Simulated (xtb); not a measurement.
# GFN1-xTB run of B2SiN2H8 (SMILES BN(B)[SiH2]N)

Aim: the electronic atomisation energy of B2SiN2H8 at GFN1-xTB, from 5 runs. 

Program for the calculation: xtb 6.7.1.

8 further runs of the same task are left out: 8 set aside as unsound or not needed.

## (1) Starting point

The species is B2SiN2H8 (13 atoms), meant as a singlet with charge 0. SMILES: `BN(B)[SiH2]N`. The coordinates come from a GFN2-xTB relaxation. This is one conformer, not always the lowest.

Bond lengths: B1–N2 1.416 Å, N2–B3 1.417 Å, N2–Si4 1.775 Å, Si4–N5 1.718 Å, B1–H6 1.174 Å, B1–H7 1.170 Å, B3–H8 1.170 Å, B3–H9 1.172 Å, Si4–H10 1.460 Å, Si4–H11 1.475 Å, N5–H12 1.006 Å, N5–H13 1.008 Å. Some angles: B1–N2–B3 120.3°, B1–N2–Si4 120.3°, B3–N2–Si4 119.3°, N2–Si4–N5 106.5°, N2–B1–H6 120.2°, N2–B1–H7 120.1°, N2–B3–H8 120.0°, N2–B3–H9 119.5°, N2–Si4–H10 109.6°, N2–Si4–H11 106.0°.

## (2) Energy and gradient at GFN1-xTB

coord

```
$coord angs
    -1.3008900    -0.2094300     0.9948800  B
    -0.0995200    -0.5995800     0.3544000  N
     0.5775300    -1.7765500     0.7612900  B
     0.5173100     0.3234000    -1.0306100  Si
     0.3391300     1.9838700    -0.6272100  N
    -1.9327500     0.6853300     0.5715500  H
    -1.6775700    -0.7894600     1.9387200  H
     0.1877400    -2.3881200     1.6795700  H
     1.5190200    -2.1370100     0.1638000  H
     1.9556000     0.1106100    -1.1595000  H
    -0.2223300    -0.1690400    -2.2083000  H
     0.6331800     2.6831500    -1.2886300  H
    -0.4964500     2.2828200    -0.1499700  H
$end
```

Started as:

```bash
xtb --gfn 1 --grad -- coord > xtb.out
```

What it wrote:

```text
* xtb version 6.7.1
[...]
          :  # basis functions                  42          :
[...]
          :  # electrons                        28          :
[...]
          :  Hamiltonian                  GFN1-xTB          :
[...]
          :  net charge                          0          :
          :  unpaired electrons                  0          :
[...]
   *** convergence criteria satisfied after 10 iterations ***
[...]
         ::                     SUMMARY                     ::
         :::::::::::::::::::::::::::::::::::::::::::::::::::::
         :: total energy             -15.411945634881 Eh    ::
         :: gradient norm              0.035453518715 Eh/a0 ::
         :: HOMO-LUMO gap              4.209259872319 eV    ::
         ::.................................................::
         :: SCC energy               -15.587568360554 Eh    ::
         :: -> electrostatic           0.033078975940 Eh    ::
         :: repulsion energy           0.180226232097 Eh    ::
         :: dispersion energy         -0.004603506423 Eh    ::
         :: halogen bond corr.         0.000000000000 Eh    ::
         :: add. restraining           0.000000000000 Eh    ::
         :: total charge              -0.000000000000 e     ::
         :::::::::::::::::::::::::::::::::::::::::::::::::::::
[...]
        14        2.0000           -0.4139186             -11.2633 (HOMO)
        15                         -0.2592312              -7.0540 (LUMO)
[...]
     #   Z sym  total        # sym  WBO       # sym  WBO       # sym  WBO
 ---------------------------------------------------------------------------
     1   5      3.275 --     2      1.197     7      0.962     6      0.946
     2   7      3.500 --     1      1.197     3      1.193     4      1.054
     3   5      3.272 --     2      1.193     8      0.962     9      0.949
     4  14      4.554 --     5      1.344     2      1.054    10      0.940
                            11      0.934
     5   7      3.212 --     4      1.344    12      0.915    13      0.906
     6   1      0.995 --     1      0.946
     7   1      0.997 --     1      0.962
     8   1      0.997 --     3      0.962
     9   1      0.997 --     3      0.949
    10   1      0.991 --     4      0.940
    11   1      0.992 --     4      0.934
    12   1      0.957 --     5      0.915
[...]
          | TOTAL ENERGY              -15.411945634881 Eh   |
          | GRADIENT NORM               0.035453518715 Eh/α |
          | HOMO-LUMO GAP               4.209259872319 eV   |
           -------------------------------------------------
[...]
```

Standard error:

```text
normal termination of xtb
```

Run time: 0.026 s. Hardware: 1 thread of Arm Neoverse V1, shared host.

## (3) The B atom: the energy at GFN1-xTB

input.inp

```
$chrg 0
$spin 1
$end
```

coord

```
$coord angs
     0.0000000     0.0000000     0.0000000  B
$end
```

Run the same way, it converges to -1.19987 Eh (log not shown).

## (4) The H atom: the energy at GFN1-xTB

coord

```
$coord angs
     0.0000000     0.0000000     0.0000000  H
$end
```

Run the same way, it converges to -0.40143 Eh (log not shown).

## (5) The N atom: the energy at GFN1-xTB

coord

```
$coord
      0.000000000000      0.000000000000      0.000000000000  n
$end
```

Run the same way, it converges to -2.89526 Eh (log not shown).

## (6) The Si atom: the energy at GFN1-xTB

input.xyz

```xyz
1
start
Si     0.00000000     0.00000000     0.00000000
```

Run the same way, it converges to -1.62345 Eh (log not shown).

## (7) Results

Level: GFN1-xTB.

| quantity | value |
| --- | --- |
| molecule: total energy | -15.41195 Eh |
| molecule: dipole moment | 2.61 D |
| molecule: HOMO energy | -11.26 eV |
| molecule: LUMO energy | -7.05 eV |
| molecule: HOMO–LUMO gap | 4.21 eV |
| molecule: dispersion energy | -12.09 kJ/mol |
| molecule: largest force on an atom | 0.795 eV/Å |
| B atom: total energy | -1.19987 Eh |
| B atom: dipole moment | 0.00 D |
| B atom: HOMO energy (partly filled) | -7.60 eV |
| B atom: LUMO energy | -7.60 eV |
| H atom: total energy | -0.40143 Eh |
| H atom: dipole moment | 0.00 D |
| H atom: HOMO energy (partly filled) | -10.92 eV |
| N atom: total energy | -2.89526 Eh |
| N atom: dipole moment | 0.00 D |
| N atom: HOMO energy (partly filled) | -12.89 eV |
| Si atom: total energy | -1.62345 Eh |
| Si atom: dipole moment | 0.00 D |
| Si atom: HOMO energy (partly filled) | -7.56 eV |
| Si atom: LUMO energy | -7.56 eV |
| electronic atomisation energy | 64.948 eV |

**Reading.** The method runs without spin polarisation, so open shells lack the exchange term that lowers high spin: such energies come out too high. The largest force (molecule) is 0.79 eV/Å: the shape isn't a stationary point for this species at this level. Taking the molecule apart into free atoms costs 64.95 eV (1498 kcal/mol), before zero-point energy and without spin-orbit coupling. Tight-binding and semi-empirical models aren't fitted to free atoms, so this value can be far from the true one. Mulliken charges (molecule) run from -0.49 on N5 to +0.37 on Si4.
